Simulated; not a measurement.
**C6H3F3NO+: geometry at several levels**

The task, for C6H3F3NO+: geometry at several levels. Charge +1.

Method: the levels named in each step.

### 1 The system as given

Bond lengths: F1–C2 1.302 Å, C2–C3 1.405 Å, C3–C4 1.363 Å, C4–C5 1.450 Å, C5–C6 1.457 Å, C6–F7 1.310 Å, C2–C8 1.413 Å, C6–C8 1.381 Å, C8–F9 1.315 Å, C5–N10 1.658 Å, N10–O11 1.137 Å, C3–H12 1.081 Å, C4–H13 1.083 Å, C5–H14 1.101 Å. Angles (14 of 22 angles, heavy atoms first): F1–C2–C3 119.6°, F1–C2–C8 119.1°, C3–C2–C8 121.3°, C2–C3–C4 120.3°, C3–C4–C5 121.5°, C4–C5–C6 116.0°, C4–C5–N10 109.7°, C6–C5–N10 108.0°, C5–C6–F7 117.1°, C5–C6–C8 121.8°, F7–C6–C8 121.0°, C2–C8–C6 118.8°, C2–C8–F9 120.1°, C6–C8–F9 121.1°.

Coordinates:

```xyz
14

F    -0.2601   -0.9332    2.7523
C     0.0511   -0.6468    1.5210
C     0.6725   -1.6175    0.7180
C     1.0048   -1.3324   -0.5733
C     0.6710   -0.0579   -1.1784
C     0.0900    0.9384   -0.2881
F    -0.1240    2.1315   -0.7851
C    -0.2418    0.6416    1.0196
F    -0.7934    1.5439    1.8013
N    -0.3825   -0.2965   -2.4362
O    -0.1946   -1.1696   -3.1405
H     0.8898   -2.5821    1.1553
H     1.4728   -2.0858   -1.1939
H     1.4535    0.3858   -1.8131
```

### 2 A rough first relaxation, PBE-D4/def2-SVP

input.yaml reads:

```yaml
crystal:
  periodic: [false, false, false]
  atoms:
    - { symbol: F, position_ang: [-0.26009, -0.93316, 2.75231] }
    - { symbol: C, position_ang: [0.0511, -0.64678, 1.52104] }
    - { symbol: C, position_ang: [0.6725, -1.61753, 0.71796] }
    - { symbol: C, position_ang: [1.00477, -1.3324, -0.57327] }
    - { symbol: C, position_ang: [0.67097, -0.05791, -1.17837] }
    - { symbol: C, position_ang: [0.09002, 0.93842, -0.28807] }
    - { symbol: F, position_ang: [-0.124, 2.13154, -0.78505] }
    - { symbol: C, position_ang: [-0.24181, 0.64157, 1.0196] }
    - { symbol: F, position_ang: [-0.79343, 1.54395, 1.80126] }
    - { symbol: "N", position_ang: [-0.38246, -0.29647, -2.43615] }
    - { symbol: O, position_ang: [-0.19457, -1.16963, -3.14054] }
    - { symbol: H, position_ang: [0.8898, -2.58211, 1.1553] }
    - { symbol: H, position_ang: [1.47281, -2.08581, -1.1939] }
    - { symbol: H, position_ang: [1.45346, 0.38584, -1.81314] }
total_charge: 1
basis:
  gaussian: { orbitals: def2-SVP }
hamiltonian:
  xc: pbe
  dispersion: d4
relax:
  f_tol: 0.03
  max_steps: 200
```

Launch:

```sh
dft run input.yaml --threads 4 --pin off --max-ram 10240MiB --backend cpu --events-out ev --progress --plain --runs-dir out
```

What it wrote:

```text
Warning: RAYON_NUM_THREADS=4 ignored (pool sized by the plan → 4); use --threads N
The last accepted step is kept in <dir> (removed where the run ends without a failure and the disk answers)
Engine: dft, x86_64-unknown-linux-gnu
Functional definition: PBE
  parameter kappa = 0.804
  parameter beta = 0.06672455060314922
  exchange = pbe_x(kappa = kappa, mu = beta*pi^2/3)
  correlation = pbe_c(beta = beta)
1881 factors; their error is unknown
mean field evaluation 1: about -17901.1717 eV, gradient 7.2e1 eV
mean field evaluation 2: about -17811.0185 eV, gradient 1.7e2 eV
mean field evaluation 4: about -17912.1123 eV, gradient 2.9e1 eV
mean field evaluation 8: about -17914.7434 eV, gradient 2.5e0 eV
mean field evaluation 16: about -17914.6125 eV, gradient 5.7e-2 eV
mean field -17914.61252518 eV, -658.3498673400 hartree, gradient 4.3e-5 eV, S^2 0.000000; 0 other end points of the search recorded, 0 dependent functions left out
the calculation of the forces begins
reference -17914.61255234 eV, -658.3498683379 hartree; 40, 40 occupied and 129, 129 virtual orbitals, 1881 factors
relax step   1: F+E_penalty+E_count = -17914.99717306 eV  Δ(F+E_penalty+E_count) = +0.000e0 eV  max|allowed force component| = 1.862e0 eV/Å  Δτ_max = 0.0000 Å  (38 SCF iters, accepted)
these checks for a lower state are left out or cut short: starts, cluster_reference, orbital_swaps, neighbouring_geometries, increment
1881 factors; their error is unknown
mean field evaluation 32: about -17914.7715 eV, gradient 1.4e-5 eV
mean field -17914.77145066 eV, -658.3557077437 hartree, gradient 1.4e-5 eV, S^2 0.000000; 0 other end points of the search recorded, 0 dependent functions left out
the calculation of the forces begins
reference -17914.77147800 eV, -658.3557087484 hartree; 40, 40 occupied and 129, 129 virtual orbitals, 1881 factors
relax step   2: F+E_penalty+E_count = -17915.15315074 eV  Δ(F+E_penalty+E_count) = -1.560e-1 eV  max|allowed force component| = 1.189e0 eV/Å  Δτ_max = 0.0590 Å  (36 SCF iters, accepted)
these checks for a lower state are left out or cut short: starts, cluster_reference, orbital_swaps, neighbouring_geometries, increment
1881 factors; their error is unknown
mean field -17914.91426149 eV, -658.3609559446 hartree, gradient 1.1e-5 eV, S^2 0.000000; 0 other end points of the search recorded, 0 dependent functions left out
the calculation of the forces begins
reference -17914.91428921 eV, -658.3609569633 hartree; 40, 40 occupied and 129, 129 virtual orbitals, 1881 factors
relax step   3: F+E_penalty+E_count = -17915.29267252 eV  Δ(F+E_penalty+E_count) = -1.395e-1 eV  max|allowed force component| = 1.178e0 eV/Å  Δτ_max = 0.0992 Å  (37 SCF iters, accepted)
[... from here on, the SCF cycles and remarks between the steps are left out ...]
relax step   4: F+E_penalty+E_count = -17915.43718156 eV  Δ(F+E_penalty+E_count) = -1.445e-1 eV  max|allowed force component| = 7.610e-1 eV/Å  Δτ_max = 0.1941 Å  (43 SCF iters, accepted)
relax step   5: F+E_penalty+E_count = -17915.44931045 eV  Δ(F+E_penalty+E_count) = -1.213e-2 eV  max|allowed force component| = 5.983e-1 eV/Å  Δτ_max = 0.1374 Å  (43 SCF iters, accepted)
relax step   6: F+E_penalty+E_count = -17915.48526895 eV  Δ(F+E_penalty+E_count) = -3.596e-2 eV  max|allowed force component| = 3.330e-1 eV/Å  Δτ_max = 0.1204 Å  (36 SCF iters, accepted)
relax step   7: F+E_penalty+E_count = -17915.48491156 eV  Δ(F+E_penalty+E_count) = +3.574e-4 eV  max|allowed force component| = 4.716e-1 eV/Å  Δτ_max = 0.0950 Å  (36 SCF iters, rejected (line search))
relax step   8: F+E_penalty+E_count = -17915.49174011 eV  Δ(F+E_penalty+E_count) = -6.471e-3 eV  max|allowed force component| = 1.385e-1 eV/Å  Δτ_max = 0.0457 Å  (37 SCF iters, accepted)
relax step   9: F+E_penalty+E_count = -17915.49402732 eV  Δ(F+E_penalty+E_count) = -2.287e-3 eV  max|allowed force component| = 2.390e-1 eV/Å  Δτ_max = 0.0932 Å  (36 SCF iters, accepted)
relax step  10: F+E_penalty+E_count = -17915.49745066 eV  Δ(F+E_penalty+E_count) = -3.423e-3 eV  max|allowed force component| = 1.894e-1 eV/Å  Δτ_max = 0.0538 Å  (36 SCF iters, accepted)
relax step  11: F+E_penalty+E_count = -17915.48989143 eV  Δ(F+E_penalty+E_count) = +7.559e-3 eV  max|allowed force component| = 1.746e0 eV/Å  Δτ_max = 0.1951 Å  (42 SCF iters, rejected (line search))
relax step  12: F+E_penalty+E_count = -17915.50338225 eV  Δ(F+E_penalty+E_count) = -5.932e-3 eV  max|allowed force component| = 1.847e-1 eV/Å  Δτ_max = 0.0972 Å  (43 SCF iters, accepted)
relax step  13: F+E_penalty+E_count = -17915.51001774 eV  Δ(F+E_penalty+E_count) = -6.635e-3 eV  max|allowed force component| = 9.300e-1 eV/Å  Δτ_max = 0.0971 Å  (42 SCF iters, accepted)
relax step  14: F+E_penalty+E_count = -17915.51586650 eV  Δ(F+E_penalty+E_count) = -5.849e-3 eV  max|allowed force component| = 1.674e0 eV/Å  Δτ_max = 0.1425 Å  (43 SCF iters, accepted)
relax step  15: F+E_penalty+E_count = -17915.53200340 eV  Δ(F+E_penalty+E_count) = -1.614e-2 eV  max|allowed force component| = 1.849e0 eV/Å  Δτ_max = 0.1924 Å  (43 SCF iters, accepted)
relax step  16: F+E_penalty+E_count = -17915.55231573 eV  Δ(F+E_penalty+E_count) = -2.031e-2 eV  max|allowed force component| = 1.246e0 eV/Å  Δτ_max = 0.0777 Å  (37 SCF iters, accepted)
relax step  17: F+E_penalty+E_count = -17915.57516232 eV  Δ(F+E_penalty+E_count) = -2.285e-2 eV  max|allowed force component| = 8.245e-1 eV/Å  Δτ_max = 0.1968 Å  (42 SCF iters, accepted)
relax step  18: F+E_penalty+E_count = -17915.59609478 eV  Δ(F+E_penalty+E_count) = -2.093e-2 eV  max|allowed force component| = 1.074e0 eV/Å  Δτ_max = 0.1911 Å  (36 SCF iters, accepted)
relax step  19: F+E_penalty+E_count = -17915.61675116 eV  Δ(F+E_penalty+E_count) = -2.066e-2 eV  max|allowed force component| = 1.045e0 eV/Å  Δτ_max = 0.1960 Å  (42 SCF iters, accepted)
relax step  20: F+E_penalty+E_count = -17915.63737351 eV  Δ(F+E_penalty+E_count) = -2.062e-2 eV  max|allowed force component| = 8.197e-1 eV/Å  Δτ_max = 0.1950 Å  (38 SCF iters, accepted)
relax step  21: F+E_penalty+E_count = -17915.64340643 eV  Δ(F+E_penalty+E_count) = -6.033e-3 eV  max|allowed force component| = 3.327e-1 eV/Å  Δτ_max = 0.1298 Å  (42 SCF iters, accepted)
relax step  22: F+E_penalty+E_count = -17915.64908361 eV  Δ(F+E_penalty+E_count) = -5.677e-3 eV  max|allowed force component| = 2.885e-1 eV/Å  Δτ_max = 0.0424 Å  (38 SCF iters, accepted)
relax step  23: F+E_penalty+E_count = -17915.64211508 eV  Δ(F+E_penalty+E_count) = +6.969e-3 eV  max|allowed force component| = 1.690e0 eV/Å  Δτ_max = 0.1925 Å  (42 SCF iters, rejected (line search))
relax step  24: F+E_penalty+E_count = -17915.65803867 eV  Δ(F+E_penalty+E_count) = -8.955e-3 eV  max|allowed force component| = 4.596e-1 eV/Å  Δτ_max = 0.0935 Å  (43 SCF iters, accepted)
relax step  25: F+E_penalty+E_count = -17915.66281172 eV  Δ(F+E_penalty+E_count) = -4.773e-3 eV  max|allowed force component| = 9.381e-2 eV/Å  Δτ_max = 0.0769 Å  (36 SCF iters, accepted)
relax step  26: F+E_penalty+E_count = -17915.66427878 eV  Δ(F+E_penalty+E_count) = -1.467e-3 eV  max|allowed force component| = 5.887e-2 eV/Å  Δτ_max = 0.0889 Å  (36 SCF iters, accepted)
relax step  27: F+E_penalty+E_count = -17915.66529025 eV  Δ(F+E_penalty+E_count) = -1.011e-3 eV  max|allowed force component| = 2.158e-1 eV/Å  Δτ_max = 0.0316 Å  (36 SCF iters, accepted)
relax step  28: F+E_penalty+E_count = -17915.66634301 eV  Δ(F+E_penalty+E_count) = -1.053e-3 eV  max|allowed force component| = 2.948e-1 eV/Å  Δτ_max = 0.0448 Å  (36 SCF iters, accepted)
relax step  29: F+E_penalty+E_count = -17915.66772114 eV  Δ(F+E_penalty+E_count) = -1.378e-3 eV  max|allowed force component| = 4.724e-1 eV/Å  Δτ_max = 0.0712 Å  (35 SCF iters, accepted)
relax step  30: F+E_penalty+E_count = -17915.66917374 eV  Δ(F+E_penalty+E_count) = -1.453e-3 eV  max|allowed force component| = 5.379e-1 eV/Å  Δτ_max = 0.0717 Å  (36 SCF iters, accepted)
relax step  31: F+E_penalty+E_count = -17915.67018546 eV  Δ(F+E_penalty+E_count) = -1.012e-3 eV  max|allowed force component| = 6.505e-1 eV/Å  Δτ_max = 0.0844 Å  (43 SCF iters, accepted)
relax step  32: F+E_penalty+E_count = -17915.67234881 eV  Δ(F+E_penalty+E_count) = -2.163e-3 eV  max|allowed force component| = 1.532e-1 eV/Å  Δτ_max = 0.0422 Å  (36 SCF iters, accepted)
relax step  33: F+E_penalty+E_count = -17915.67373083 eV  Δ(F+E_penalty+E_count) = -1.382e-3 eV  max|allowed force component| = 1.029e-1 eV/Å  Δτ_max = 0.0430 Å  (38 SCF iters, accepted)
relax step  34: F+E_penalty+E_count = -17915.67451617 eV  Δ(F+E_penalty+E_count) = -7.853e-4 eV  max|allowed force component| = 1.189e-1 eV/Å  Δτ_max = 0.0288 Å  (36 SCF iters, accepted)
relax step  35: F+E_penalty+E_count = -17915.67454684 eV  Δ(F+E_penalty+E_count) = -3.067e-5 eV  max|allowed force component| = 1.181e-1 eV/Å  Δτ_max = 0.0030 Å  (38 SCF iters, accepted)
relax step  36: F+E_penalty+E_count = -17915.67488583 eV  Δ(F+E_penalty+E_count) = -3.390e-4 eV  max|allowed force component| = 3.217e-1 eV/Å  Δτ_max = 0.0568 Å  (36 SCF iters, accepted)
relax step  37: F+E_penalty+E_count = -17915.67543266 eV  Δ(F+E_penalty+E_count) = -5.468e-4 eV  max|allowed force component| = 1.590e-1 eV/Å  Δτ_max = 0.0126 Å  (37 SCF iters, accepted)
these checks for a lower state are left out or cut short: starts, cluster_reference, orbital_swaps, neighbouring_geometries, increment
1881 factors; their error is unknown
mean field -17915.26306804 eV, -658.3737743492 hartree, gradient 1.3e-5 eV, S^2 0.000000; 0 other end points of the search recorded, 0 dependent functions left out
the calculation of the forces begins
reference -17915.26309670 eV, -658.3737754024 hartree; 40, 40 occupied and 129, 129 virtual orbitals, 1881 factors
relax step  38: F+E_penalty+E_count = -17915.67567014 eV  Δ(F+E_penalty+E_count) = -2.375e-4 eV  max|allowed force component| = 2.304e-2 eV/Å  Δτ_max = 0.0057 Å  (39 SCF iters, accepted)
1881 factors; their error is unknown
mean field evaluation 320: about -17915.2630 eV, gradient 1.5e-1 eV
mean field -17915.26306804 eV, -658.3737743492 hartree, gradient 2.6e-5 eV, S^2 0.000000; 3 other end points of the search recorded, 0 dependent functions left out
the calculation of the forces begins
reference -17915.26309670 eV, -658.3737754024 hartree; 40, 40 occupied and 129, 129 virtual orbitals, 1881 factors
Total energy: -17915.67569880 eV, -658.3889382497 hartree
Atom 0 at    -0.898004    -1.163267     2.203478 Å, force    -0.007648     0.000082     0.002529 eV/Å
Atom 1 at    -0.180889    -0.769473     1.172784 Å, force    -0.002389    -0.008562     0.004825 eV/Å
Atom 2 at     0.723876    -1.647118     0.543967 Å, force    -0.005034     0.010476     0.001578 eV/Å
Atom 3 at     1.512092    -1.198457    -0.534926 Å, force    -0.000862    -0.001117    -0.003093 eV/Å
Atom 4 at     1.372651     0.104505    -1.032310 Å, force     0.000592     0.009153     0.005430 eV/Å
Atom 5 at     0.432912     0.972922    -0.418735 Å, force     0.014504     0.013145    -0.023040 eV/Å
Atom 6 at     0.278364     2.201369    -0.853616 Å, force    -0.002665    -0.014360     0.013746 eV/Å
Atom 7 at    -0.344533     0.554024     0.702575 Å, force     0.005652    -0.000063    -0.001107 eV/Å
Atom 8 at    -1.174801     1.387947     1.283430 Å, force     0.001418    -0.000565     0.000946 eV/Å
Atom 9 at    -1.124021    -0.178951    -1.827782 Å, force    -0.010796    -0.011670    -0.002675 eV/Å
Atom 10 at    -1.319177    -1.280098    -1.756466 Å, force     0.003661     0.008005     0.001315 eV/Å
Atom 11 at     0.818917    -2.668465     0.943077 Å, force     0.002350    -0.001047    -0.001148 eV/Å
Atom 12 at     2.237328    -1.884147    -0.996939 Å, force     0.003531    -0.001872     0.000691 eV/Å
Atom 13 at     1.974355     0.488727    -1.869557 Å, force    -0.002316    -0.001606     0.000002 eV/Å
Dipole moment:     0.244121    -0.601843    -0.723763 e Å
```

Run time: 2 min. Hardware: 4 threads of Intel Xeon at 2.70GHz, shared host; peak memory 0.28 GiB.

Step by step:

```csv
step,E - E(step 1) (eV),largest force component (eV/Å)
1,0.0000,1.8621
2,-0.1560,1.1891
3,-0.2955,1.1779
4,-0.4400,0.7610
5,-0.4521,0.5983
6,-0.4881,0.3330
7,-0.4877,0.4716
8,-0.4946,0.1385
9,-0.4969,0.2390
10,-0.5003,0.1894
11,-0.4927,1.7464
12,-0.5062,0.1847
13,-0.5128,0.9300
14,-0.5187,1.6742
15,-0.5348,1.8486
16,-0.5551,1.2462
17,-0.5780,0.8245
18,-0.5989,1.0742
19,-0.6196,1.0446
20,-0.6402,0.8197
21,-0.6462,0.3327
22,-0.6519,0.2885
23,-0.6449,1.6901
24,-0.6609,0.4596
25,-0.6656,0.0938
26,-0.6671,0.0589
27,-0.6681,0.2158
28,-0.6692,0.2948
29,-0.6705,0.4724
30,-0.6720,0.5379
31,-0.6730,0.6505
32,-0.6752,0.1532
33,-0.6766,0.1029
34,-0.6773,0.1189
35,-0.6774,0.1181
36,-0.6777,0.3217
37,-0.6783,0.1590
38,-0.6785,0.0230
```

Step 1 is the start. Steps 7, 11, 23 were tried and not accepted.

Before: Bond lengths: F1–C2 1.302 Å, C2–C3 1.405 Å, C3–C4 1.363 Å, C4–C5 1.450 Å, C5–C6 1.457 Å, C6–F7 1.310 Å, C2–C8 1.413 Å, C6–C8 1.381 Å, C8–F9 1.315 Å, C5–N10 1.658 Å, N10–O11 1.137 Å, C3–H12 1.081 Å, C4–H13 1.083 Å, C5–H14 1.101 Å. Angles (14 of 22 angles, heavy atoms first): F1–C2–C3 119.6°, F1–C2–C8 119.1°, C3–C2–C8 121.3°, C2–C3–C4 120.3°, C3–C4–C5 121.5°, C4–C5–C6 116.0°, C4–C5–N10 109.7°, C6–C5–N10 108.0°, C5–C6–F7 117.1°, C5–C6–C8 121.8°, F7–C6–C8 121.0°, C2–C8–C6 118.8°, C2–C8–F9 120.1°, C6–C8–F9 121.1°.

After: Bond lengths: F1–C2 1.316 Å, C2–C3 1.409 Å, C3–C4 1.409 Å, C4–C5 1.402 Å, C5–C6 1.419 Å, C6–F7 1.312 Å, C2–C8 1.414 Å, C6–C8 1.427 Å, C8–F9 1.312 Å, N10–O11 1.121 Å, C3–H12 1.101 Å, C4–H13 1.100 Å, C5–H14 1.100 Å. Angles (14 of 18 angles, heavy atoms first): F1–C2–C3 120.9°, F1–C2–C8 118.5°, C3–C2–C8 120.6°, C2–C3–C4 120.2°, C3–C4–C5 120.8°, C4–C5–C6 118.8°, C5–C6–F7 120.5°, C5–C6–C8 121.4°, F7–C6–C8 118.1°, C2–C8–C6 118.2°, C2–C8–F9 121.4°, C6–C8–F9 120.4°, C2–C3–H12 118.1°, C4–C3–H12 121.6°.

[end of part 1 of 4]
